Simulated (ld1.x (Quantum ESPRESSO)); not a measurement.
**Pseudopotential generation for lutetium: PAW, PBE**

Do these settings give a usable potential? It is generated, then checked for transferability, scattering, ghosts and hardness.

Method: ld1.x (Quantum ESPRESSO) 7.5, PBE, scalar-relativistic.

### Step 1. The design

Typed settings, in words:

* element: lutetium (Lu, Z = 71)
* type: PAW
* frozen core: [Kr] 4d10 5s2
* valence charge: 23
* reference configuration: 4f13 5p6 5d2 6s2 6p0
* partial waves: 6s (bound): rcut 2.65, rcutus 3.30 bohr; 6s channel at 3.4 Ry: rcut 2.65, rcutus 3.30 bohr; 5p (bound): rcut 1.95, rcutus 2.20 bohr; 6p (bound, empty): rcut 1.95, rcutus 2.20 bohr; 5d (bound): rcut 2.00, rcutus 2.60 bohr; 5d channel at 1.85 Ry: rcut 2.00, rcutus 2.60 bohr; 4f (bound): rcut 1.00, rcutus 1.25 bohr; 4f channel at -0.5 Ry: rcut 1.00, rcutus 1.25 bohr
* local potential: all-electron potential smoothed inside 1.25 bohr (lloc = -1)
* core correction: not asked for
* augmentation charge: PSQ, inside the norm-conserving radii

The outer shells as boxes (Hund's rule for the drawing; the calculation is spin-unpolarised):

```
[Kr] core
4d [↑↓][↑↓][↑↓][↑↓][↑↓]
5s [↑↓]
4f [↑↓][↑↓][↑↓][↑↓][↑↓][↑↓][↑ ]
5p [↑↓][↑↓][↑↓]
5d [↑ ][↑ ][  ][  ][  ]
6s [↑↓]
6p [  ][  ][  ]
```

### Step 2. Generation

Contents of Lu.in:

```
 &input
   title='Lu', zed=71., rel=1, dft='PBE', iswitch=3,
   config='[Xe] 4f13 5d2 6s2 6p0',
   nld=4, rlderiv=3.60, eminld=-5.0, emaxld=5.0, deld=0.02
 /
 &inputp
   pseudotype=3, lpaw=.true., tm=.true., lloc=-1, rcloc=1.25,
   nlcc=.false.,
   which_augfun='PSQ', rmatch_augfun_nc=.true.,
   file_pseudopw='Lu.UPF', file_wfcaegen='ae.wfc', file_wfcncgen='nc.wfc', file_beta='beta', file_chi='chi', file_wfcusgen='us.wfc'
 /
8
6S  1  0   2.00   0.00  2.65  3.30  0.0
6S  1  0   0.00   3.40  2.65  3.30  0.0
5P  2  1   6.00   0.00  1.95  2.20  0.0
6P  3  1   0.00   0.00  1.95  2.20  0.0
5D  3  2   2.00   0.00  2.00  2.60  0.0
5D  3  2   0.00   1.85  2.00  2.60  0.0
4F  4  3  13.00   0.00  1.00  1.25  0.0
4F  4  3   0.00  -0.50  1.00  1.25  0.0
 &test
   configts(1)='4f13 5p6 5d2 6s2 6p0'
 /
```

Run with:

```bash
$ ld1.x < Lu.in > Lu.out
```

Output in Lu.out (without the banner and most projector matrices):

```text
     Program LD1 v.7.5
     --------------------------- All-electron run ----------------------------

     Lu
     scalar relativistic calculation

     atomic number is 71.00
     dft =PBE   lsd =0 sic =0 latt =0  beta=0.20 tr2=1.0E-14
     Exchange-correlation= PBE
                           (   1   4   3   4   0   0   0)
     mesh =1271 r(mesh) = 100.71756 a.u. xmin = -7.00 dx = 0.01250
     1 Ry =  13.60569312 eV, c = 137.03599908

     n l     nl                  e(Ry)          e(Ha)          e(eV)
     1 0     1S 1( 2.00)     -4649.0888     -2324.5444    -63254.0758
     2 0     2S 1( 2.00)      -791.8798      -395.9399    -10774.0732
     2 1     2P 1( 6.00)      -696.6439      -348.3219     -9478.3231
     3 0     3S 1( 2.00)      -179.9870       -89.9935     -2448.8476
     3 1     3P 1( 6.00)      -151.4138       -75.7069     -2060.0900
     4 0     4S 1( 2.00)       -36.3299       -18.1649      -494.2932
     4 1     4P 1( 6.00)       -26.9427       -13.4714      -366.5747
     3 2     3D 1(10.00)      -117.1312       -58.5656     -1593.6518
     5 0     5S 1( 2.00)        -4.7902        -2.3951       -65.1735
     5 1     5P 1( 6.00)        -2.5625        -1.2812       -34.8641
     4 2     4D 1(10.00)       -14.7023        -7.3511      -200.0347
     4 3     4F 1(13.00)        -1.2334        -0.6167       -16.7817
     5 2     5D 1( 2.00)        -0.2059        -0.1030        -2.8021
     6 0     6S 1( 2.00)        -0.3681        -0.1841        -5.0085
     6 1     6P 1( 0.00)        -0.1022        -0.0511        -1.3903

     final scf error:  6.9E-15 reached in  33 iterations

     Etot =  -29125.894740 Ry,  -14562.947370 Ha, -396277.985769 eV

     Ekin =   31830.601446 Ry,   15915.300723 Ha,  433077.395191 eV
     Encl =  -71742.597422 Ry,  -35871.298711 Ha, -976107.764369 eV
     Eh   =   11385.474753 Ry,    5692.737376 Ha,  154907.275547 eV
     Exc  =    -599.373517 Ry,    -299.686759 Ha,   -8154.892138 eV

     normalization and overlap integrals

     s(1S/1S) =  1.000000  <r> =   0.0193  <r2> =    0.0005  r(max) =   0.0121
     s(2S/2S) =  1.000000  <r> =   0.0818  <r2> =    0.0079  r(max) =   0.0689
     s(2P/2P) =  1.000000  <r> =   0.0729  <r2> =    0.0065  r(max) =   0.0564
     s(3S/3S) =  1.000000  <r> =   0.2126  <r2> =    0.0517  r(max) =   0.1969
     s(3P/3P) =  1.000000  <r> =   0.2123  <r2> =    0.0523  r(max) =   0.1920
     s(4S/4S) =  1.000000  <r> =   0.4774  <r2> =    0.2573  r(max) =   0.4437
     s(4P/4P) =  1.000000  <r> =   0.5070  <r2> =    0.2924  r(max) =   0.4664
     s(3D/3D) =  1.000000  <r> =   0.1925  <r2> =    0.0434  r(max) =   0.1572
     s(5S/5S) =  1.000000  <r> =   1.1544  <r2> =    1.4997  r(max) =   1.0380
     s(5P/5P) =  1.000000  <r> =   1.3620  <r2> =    2.1106  r(max) =   1.1762
     s(4D/4D) =  1.000000  <r> =   0.5455  <r2> =    0.3453  r(max) =   0.4782
     s(4F/4F) =  1.000000  <r> =   0.6911  <r2> =    0.6185  r(max) =   0.4664
     s(5D/5D) =  1.000000  <r> =   2.5102  <r2> =    7.8961  r(max) =   1.7114
     s(6S/6S) =  1.000000  <r> =   3.4952  <r2> =   13.9407  r(max) =   2.9295
     s(6P/6P) =  1.000000  <r> =   5.1638  <r2> =   31.1181  r(max) =   4.1055

     ------------------------ End of All-electron run ------------------------

     --------------------- Generating PAW atomic setup --------------------

      Generating local potential from pseudized AE potential:
      Matching radius rcloc =   1.2500

      Local pseudo, rcloc= 1.237 Estimated cut-off energy=    16.28 Ry

      Computing core charge for PAW:

       r > 0.58 : true rho core
       r < 0.58 : rho core = a sin(br)/r    a=  97.53  b=   4.25

      Integrated core pseudo-charge :  21.92
      Wfc-us  6S rcutus= 3.278  Estimated cut-off energy=     4.30 Ry
      Wfc-us  6S rcutus= 3.278  Estimated cut-off energy=    11.51 Ry
      Wfc-us  5P rcutus= 2.197  Estimated cut-off energy=    17.74 Ry
      Wfc-us  6P rcutus= 2.197  Estimated cut-off energy=    32.88 Ry
      Wfc-us  5D rcutus= 2.618  Estimated cut-off energy=    16.72 Ry
      Wfc-us  5D rcutus= 2.618  Estimated cut-off energy=    31.05 Ry
      Wfc-us  4F rcutus= 1.237  Estimated cut-off energy=   104.98 Ry
      Wfc-us  4F rcutus= 1.237  Estimated cut-off energy=   125.01 Ry

     Required augmentation: PSQ   radius:    3.300000

     Q pseudized with Bessel functions
     Expected ecutrho=     565.0520 due to l1=  3   l2=  3

     Estimated PAW energy = -999.615058 Ryd

     The PAW screened D coefficients
     1.63271     0.18294     0.00000     0.00000     0.00000     0.00000
     0.00000     0.00000
     0.18294     0.55190     0.00000     0.00000     0.00000     0.00000
     0.00000     0.00000
     0.00000     0.00000     1.50627     1.67526     0.00000     0.00000
     0.00000     0.00000
     0.00000     0.00000     1.67526     0.91501     0.00000     0.00000
     0.00000     0.00000
     0.00000     0.00000     0.00000     0.00000     0.07848     0.63599
     0.00000     0.00000
     0.00000     0.00000     0.00000     0.00000     0.63599     0.55238
     0.00000     0.00000
     0.00000     0.00000     0.00000     0.00000     0.00000     0.00000
    -3.30009    -1.64912
     0.00000     0.00000     0.00000     0.00000     0.00000     0.00000
    -1.64912    -0.82232

     The PAW descreened D coefficients (US)
     0.59669    -1.66463     0.00000     0.00000     0.00000     0.00000
     0.00000     0.00000
    -1.66463    14.08915     0.00000     0.00000     0.00000     0.00000
     0.00000     0.00000
     0.00000     0.00000     6.64150    -0.05357     0.00000     0.00000
     0.00000     0.00000
     0.00000     0.00000    -0.05357    -1.50558     0.00000     0.00000
     0.00000     0.00000
     0.00000     0.00000     0.00000     0.00000     0.22883     2.23480
     0.00000     0.00000
     0.00000     0.00000     0.00000     0.00000     2.23480     2.70523
     0.00000     0.00000
     0.00000     0.00000     0.00000     0.00000     0.00000     0.00000
    16.54007     9.47876
     0.00000     0.00000     0.00000     0.00000     0.00000     0.00000
     9.47876     5.40730

     ------------------- End of pseudopotential generation -------------------

     [... the all-electron block is printed once more ...]


     Computing logarithmic derivative in   3.60056
     Computing logarithmic derivative in   3.60056
     Computing the partial wave expansion
     R is outside the sphere for l=    0 j= 0.00
     R is outside the sphere for l=    0 j= 0.00
     R is outside the sphere for l=    1 j= 0.00
     R is outside the sphere for l=    1 j= 0.00
     R is outside the sphere for l=    2 j= 0.00
     R is outside the sphere for l=    2 j= 0.00
     R is outside the sphere for l=    3 j= 0.00
     R is outside the sphere for l=    3 j= 0.00

     ---------------------- Testing the pseudopotential ----------------------

     Lu
     scalar relativistic calculation

     atomic number is 71.00   valence charge is 23.00
     dft = SLA  PW   PBX  PBC   lsd =0 sic =0 latt =0  beta=0.20 tr2=1.0E-14
     mesh =1271 r(mesh) = 100.71756 xmin = -7.00 dx = 0.01250

     n l     nl             e AE (Ry)        e PS (Ry)    De AE-PS (Ry)
     4 3     4F   1(13.00)       -1.23343       -1.23345        0.00001
     2 1     5P   1( 6.00)       -2.56246       -2.56246        0.00000
     3 2     5D   1( 2.00)       -0.20595       -0.20595        0.00000
     1 0     6S   1( 2.00)       -0.36812       -0.36812       -0.00000
     3 1     6P   1( 0.00)       -0.10219       -0.10219       -0.00000

     eps = 3.0E-16  iter =  6

     Etot =  -29125.894740 Ry,  -14562.947370 Ha, -396277.985769 eV
     Etotps =  -999.615097 Ry,    -499.807549 Ha,  -13600.456252 eV

     Ekin =     919.780644 Ry,     459.890322 Ha,   12514.253189 eV
     Encl =   -1764.568122 Ry,    -882.284061 Ha,  -24008.172362 eV
     Ehrt =     444.545877 Ry,     222.272938 Ha,    6048.354780 eV
     Ecxc =    -599.373496 Ry,    -299.686748 Ha,   -8154.891859 eV

     ---------------------- End of pseudopotential test ----------------------
```

It took 4.6 s on 1 thread of Neoverse-V1, shared host. This counts the later configuration tests of the new file too.

Partial waves on a coarse radial grid (AE all-electron, PS pseudo):

```tsv
r (bohr)	5d AE	5d PS	6s AE	6s PS
0.165	0.1358	0.0019	-0.1172	0.0540
0.330	-0.2209	0.0145	0.1524	0.1076
0.495	-0.2357	0.0461	0.0782	0.1604
0.660	-0.0273	0.1008	-0.1444	0.2120
0.825	0.2048	0.1773	-0.2677	0.2620
0.990	0.3907	0.2695	-0.2660	0.3101
1.155	0.5197	0.3678	-0.1813	0.3557
1.320	0.5996	0.4608	-0.0567	0.3986
1.485	0.6421	0.5386	0.0776	0.4384
1.650	0.6580	0.5940	0.2040	0.4747
1.815	0.6557	0.6240	0.3139	0.5072
1.980	0.6417	0.6304	0.4044	0.5356
2.145	0.6204	0.6185	0.4754	0.5596
2.310	0.5948	0.5952	0.5285	0.5789
2.475	0.5670	0.5671	0.5657	0.5933
2.640	0.5382	0.5382	0.5895	0.6028
2.805	0.5093	0.5093	0.6018	0.6070
2.970	0.4806	0.4806	0.6048	0.6061
3.135	0.4525	0.4525	0.5998	0.5999
3.300	0.4252	0.4252	0.5886	0.5886
3.465	0.3988	0.3988	0.5724	0.5724
3.630	0.3735	0.3735	0.5524	0.5524
3.795	0.3492	0.3492	0.5296	0.5296
3.960	0.3260	0.3260	0.5049	0.5049
4.125	0.3041	0.3041	0.4789	0.4789
4.290	0.2833	0.2833	0.4522	0.4522
```

### Step 3. Transferability test

Contents of Lu.test.in:

```
 &input
   title='Lu', zed=71., rel=1, dft='PBE', iswitch=2,
   config='[Xe] 4f13 5d2 6s2 6p0'
 /
 &test
   file_pseudo='Lu.UPF', nconf=8,
   configts(1)='4f13 5p6 5d2 6s2 6p0',
   configts(2)='4f14 5p6 5d1 6s2 6p0',
   configts(3)='4f14 5p6 5d1 6s1 6p0',
   configts(4)='4f14 5p6 5d1 6s0 6p0',
   configts(5)='4f14 5p6 5d2 6s1 6p0',
   configts(6)='4f14 5p6 5d0 6s2 6p0',
   configts(7)='4f14 5p6 5d1 6s1 6p1',
   configts(8)='4f14 5p6 5d1.5 6s1.5 6p0'
 /
```

Run with:

```bash
$ ld1.x < Lu.test.in > Lu.test.out
```

Lu.test.out, the pseudopotential blocks, each with the warnings that came before it:

```text
     ---------------------- Testing the pseudopotential ----------------------

     Lu
     scalar relativistic calculation

     atomic number is 71.00   valence charge is 23.00
     dft =SLA  PW   PBX  PBC   lsd =0 sic =0 latt =0  beta=0.20 tr2=1.0E-14
     mesh =1271 r(mesh) = 100.71756 xmin = -7.00 dx = 0.01250

     n l     nl             e AE (Ry)        e PS (Ry)    De AE-PS (Ry)
     4 3     4F   1(13.00)       -1.23343       -1.23345        0.00001
     2 1     5P   1( 6.00)       -2.56246       -2.56246        0.00000
     3 2     5D   1( 2.00)       -0.20595       -0.20595        0.00000
     1 0     6S   1( 2.00)       -0.36812       -0.36812       -0.00000
     3 1     6P   1( 0.00)       -0.10219       -0.10219       -0.00000

     eps = 3.0E-16  iter =  6

     Etot =  -29125.894740 Ry,  -14562.947370 Ha, -396277.985769 eV
     Etotps =  -999.615097 Ry,    -499.807549 Ha,  -13600.456252 eV

     Ekin =     919.780644 Ry,     459.890322 Ha,   12514.253189 eV
     Encl =   -1764.568122 Ry,    -882.284061 Ha,  -24008.172362 eV
     Ehrt =     444.545877 Ry,     222.272938 Ha,    6048.354780 eV
     Ecxc =    -599.373496 Ry,    -299.686748 Ha,   -8154.891859 eV

     ---------------------- End of pseudopotential test ----------------------

     BEWARE! Errors in PS-KS equations
     Warning: n=1, l=0 expected 0 nodes, found 1
     Warning: n=2, l=1 expected 0 nodes, found 1
     Warning: n=3, l=1 expected 1 nodes, found 5
     ---------------------- Testing the pseudopotential ----------------------

     Lu
     scalar relativistic calculation

     atomic number is 71.00   valence charge is 23.00
     dft =SLA  PW   PBX  PBC   lsd =0 sic =0 latt =0  beta=0.20 tr2=1.0E-14
     mesh =1271 r(mesh) = 100.71756 xmin = -7.00 dx = 0.01250

     n l     nl             e AE (Ry)        e PS (Ry)    De AE-PS (Ry)
     4 3     4F   1(14.00)       -0.70733       -0.00093       -0.70640  !
     2 1     5P   1( 6.00)       -2.32704       -0.69811       -1.62893  !
     3 2     5D   1( 1.00)       -0.12857       -0.12857        0.00000
     1 0     6S   1( 2.00)       -0.34244       -0.12618       -0.21625  !
     3 1     6P   1( 0.00)       -0.09884       -0.09884        0.00000

     eps = 3.9E-15  iter = 26

     Etot =  -29126.697660 Ry,  -14563.348830 Ha, -396288.910042 eV
     Etotps =  -533.202369 Ry,    -266.601184 Ha,   -7254.587804 eV
     dEtot_ae =      -0.802919 Ry
     dEtot_ps =     466.412728 Ry,   Delta E=    -467.215647 Ry

     Ekin =      -4.582662 Ry,      -2.291331 Ha,     -62.350298 eV
     Encl =       0.000000 Ry,       0.000000 Ha,       0.000000 eV
     Ehrt =       0.000000 Ry,       0.000000 Ha,       0.000000 eV
     Ecxc =    -528.619707 Ry,    -264.309853 Ha,   -7192.237506 eV

     ---------------------- End of pseudopotential test ----------------------

     BEWARE! Errors in PS-KS equations
     ---------------------- Testing the pseudopotential ----------------------

     Lu
     scalar relativistic calculation

     atomic number is 71.00   valence charge is 23.00
     dft =SLA  PW   PBX  PBC   lsd =0 sic =0 latt =0  beta=0.20 tr2=1.0E-14
     mesh =1271 r(mesh) = 100.71756 xmin = -7.00 dx = 0.01250

     n l     nl             e AE (Ry)        e PS (Ry)    De AE-PS (Ry)
     4 3     4F   1(14.00)       -1.20018       -0.00695       -1.19323  !
     2 1     5P   1( 6.00)       -2.82057       -0.25385       -2.56672  !
     3 2     5D   1( 1.00)       -0.57837       -0.17351       -0.40486  !
     1 0     6S   1( 1.00)       -0.75043       -0.20173       -0.54870  !
     3 1     6P   1( 0.00)       -0.44222       -0.44222        0.00000

     eps = 8.9E-15  iter = 26

     Etot =  -29126.156336 Ry,  -14563.078168 Ha, -396281.544964 eV
     Etotps =  -530.615334 Ry,    -265.307667 Ha,   -7219.389404 eV
     dEtot_ae =      -0.261596 Ry
     dEtot_ps =     468.999763 Ry,   Delta E=    -469.261359 Ry

     Ekin =      -1.995628 Ry,      -0.997814 Ha,     -27.151898 eV
     Encl =       0.000000 Ry,       0.000000 Ha,       0.000000 eV
     Ehrt =       0.000000 Ry,       0.000000 Ha,       0.000000 eV
     Ecxc =    -528.619707 Ry,    -264.309853 Ha,   -7192.237506 eV

     ---------------------- End of pseudopotential test ----------------------

     BEWARE! Errors in PS-KS equations
     ---------------------- Testing the pseudopotential ----------------------

     Lu
     scalar relativistic calculation

     atomic number is 71.00   valence charge is 23.00
     dft =SLA  PW   PBX  PBC   lsd =0 sic =0 latt =0  beta=0.20 tr2=1.0E-14
     mesh =1271 r(mesh) = 100.71756 xmin = -7.00 dx = 0.01250

     n l     nl             e AE (Ry)        e PS (Ry)    De AE-PS (Ry)
     4 3     4F   1(14.00)       -1.78679       -0.08380       -1.70300  !
     2 1     5P   1( 6.00)       -3.40536       -3.40536        0.00000
     3 2     5D   1( 1.00)       -1.10711       -1.10711        0.00000
     1 0     6S   1( 0.00)       -1.21097       -1.21097        0.00000
     3 1     6P   1( 0.00)       -0.83773       -0.83773        0.00000

     eps = 3.6E-15  iter = 17

     Etot =  -29125.180370 Ry,  -14562.590185 Ha, -396268.266270 eV
     Etotps =  -551.332159 Ry,    -275.666080 Ha,   -7501.256171 eV
     dEtot_ae =       0.714370 Ry
     dEtot_ps =     448.282938 Ry,   Delta E=    -447.568568 Ry

     Ekin =     -22.712453 Ry,     -11.356226 Ha,    -309.018665 eV
     Encl =       0.000000 Ry,       0.000000 Ha,       0.000000 eV
     Ehrt =       0.000000 Ry,       0.000000 Ha,       0.000000 eV
     Ecxc =    -528.619707 Ry,    -264.309853 Ha,   -7192.237506 eV

     ---------------------- End of pseudopotential test ----------------------

     BEWARE! Errors in PS-KS equations
     ---------------------- Testing the pseudopotential ----------------------

     Lu
     scalar relativistic calculation

     atomic number is 71.00   valence charge is 23.00
     dft =SLA  PW   PBX  PBC   lsd =0 sic =0 latt =0  beta=0.20 tr2=1.0E-14
     mesh =1271 r(mesh) = 100.71756 xmin = -7.00 dx = 0.01250

     n l     nl             e AE (Ry)        e PS (Ry)    De AE-PS (Ry)
     4 3     4F   1(14.00)       -0.63815       -0.02476       -0.61338  !
     2 1     5P   1( 6.00)       -2.26060       -2.26060        0.00000
     3 2     5D   1( 2.00)       -0.09889       -0.09889        0.00000
     1 0     6S   1( 1.00)       -0.32594       -0.09711       -0.22883  !
     3 1     6P   1( 0.00)       -0.09654       -0.09654        0.00000

     eps = 2.1E-15  iter = 17

     Etot =  -29126.476717 Ry,  -14563.238359 Ha, -396285.903972 eV
     Etotps =  -542.824874 Ry,    -271.412437 Ha,   -7385.508648 eV
     dEtot_ae =      -0.581977 Ry
     dEtot_ps =     456.790224 Ry,   Delta E=    -457.372201 Ry

     Ekin =     -14.205167 Ry,      -7.102583 Ha,    -193.271143 eV
     Encl =       0.000000 Ry,       0.000000 Ha,       0.000000 eV
     Ehrt =       0.000000 Ry,       0.000000 Ha,       0.000000 eV
     Ecxc =    -528.619707 Ry,    -264.309853 Ha,   -7192.237506 eV

     ---------------------- End of pseudopotential test ----------------------

     BEWARE! Errors in PS-KS equations
     ---------------------- Testing the pseudopotential ----------------------

     Lu
     scalar relativistic calculation

     atomic number is 71.00   valence charge is 23.00
     dft =SLA  PW   PBX  PBC   lsd =0 sic =0 latt =0  beta=0.20 tr2=1.0E-14
     mesh =1271 r(mesh) = 100.71756 xmin = -7.00 dx = 0.01250

     n l     nl             e AE (Ry)        e PS (Ry)    De AE-PS (Ry)
     4 3     4F   1(14.00)       -1.35774       -0.01028       -1.34746  !
     2 1     5P   1( 6.00)       -2.97040       -3.63050        0.66010  !
     3 2     5D   1( 0.00)       -0.67506       -0.67506        0.00000
     1 0     6S   1( 2.00)       -0.81217       -0.19635       -0.61582  !
     3 1     6P   1( 0.00)       -0.48209       -0.48209        0.00000

     eps = 1.1E-15  iter = 26

     Etot =  -29126.311403 Ry,  -14563.155701 Ha, -396283.654753 eV
     Etotps =  -550.939331 Ry,    -275.469665 Ha,   -7495.911461 eV
     dEtot_ae =      -0.416663 Ry
     dEtot_ps =     448.675767 Ry,   Delta E=    -449.092429 Ry

     Ekin =     -22.319624 Ry,     -11.159812 Ha,    -303.673956 eV
     Encl =       0.000000 Ry,       0.000000 Ha,       0.000000 eV
     Ehrt =       0.000000 Ry,       0.000000 Ha,       0.000000 eV
     Ecxc =    -528.619707 Ry,    -264.309853 Ha,   -7192.237506 eV

     ---------------------- End of pseudopotential test ----------------------
```

7 tests gave no usable energy difference (4f14 5p6 5d1 6s2 6p0; 4f14 5p6 5d1 6s1 6p0; 4f14 5p6 5d1 6s0 6p0; 4f14 5p6 5d2 6s1 6p0; others); the test run stopped with "negative rho".

### Step 4. Scattering by logarithmic derivatives

Taken from the files of the generation run. The phase is arctan(r·u′/u) with u = r·R, unwrapped, with energies in Ry. A pole is an energy at which the radial function vanishes at the test radius. The pseudo phase is shifted by a multiple of π to meet the all-electron one at the reference energy. Levels narrower than the energy grid can be missing from the poles. Left out: s, p, d, where the overlap operator is not positive , so their phases aren't trusted. The last column is the largest difference on the grid between −1 and +1 Ry.

| channel | radius (bohr) | reference (Ry) | poles AE | poles PS | window around the reference with phases within 0.05 rad (Ry) | largest difference near zero (rad) |
| --- | --- | --- | --- | --- | --- | --- |
| f | 3.60 | -1.23 | -1.23, 2.20 | -1.23, 2.20 | the whole range | 0.001 |

Phases (rad) along the scan:

```tsv
E (Ry)	f AE	f PS
-5.00	1.452	1.452
-4.48	1.446	1.446
-3.96	1.439	1.439
-3.44	1.431	1.431
-2.92	1.420	1.420
-2.40	1.407	1.407
-1.88	1.391	1.391
-1.36	1.365	1.365
-0.84	-1.806	-1.806
-0.32	-1.862	-1.862
0.20	-1.981	-1.981
0.72	-2.409	-2.409
1.24	-4.087	-4.087
1.76	-4.580	-4.580
2.28	-4.731	-4.731
2.80	-4.848	-4.847
3.32	-5.071	-5.068
3.84	-6.666	-6.634
4.36	-7.600	-7.595
4.88	-7.750	-7.747
```

### Step 5. Cutoff and ghost test in a Bessel basis

A separate test, outside the generator: the pseudo-atom's Hamiltonian at the reference potential is diagonalised in spherical Bessel functions j_l(qr) that vanish at 20 bohr, with q² up to the cutoff.

No cutoffs are read. The overlap operator is not positive in s, p, d (lowest eigenvalue -0.907), so the test is not defined there. The ghost test is not conclusive.

### Step 6. What came out

| quantity | value |
| --- | --- |
| cutoffs | not determined |
| bound ghosts | not determined |
| configuration tests | no usable energy difference |
| largest phase difference near zero energy, channels read | 0.001 rad |
| lowest eigenvalue of the overlap (Bessel basis) | -0.907 (d) |
| density cutoff estimated by the generator | 565 Ry |

The overlap operator is not positive definite in s, p, d, so a plane-wave run would break down once the basis is large enough. The test run broke off, so later configurations gave nothing; no test gave an energy difference. No cutoffs are read. Ghosts could not be judged. Near zero energy the phases of the channels with partial waves that could be evaluated agree within 0.001 rad. These are tests on the free atom; a crystal test is still owed.
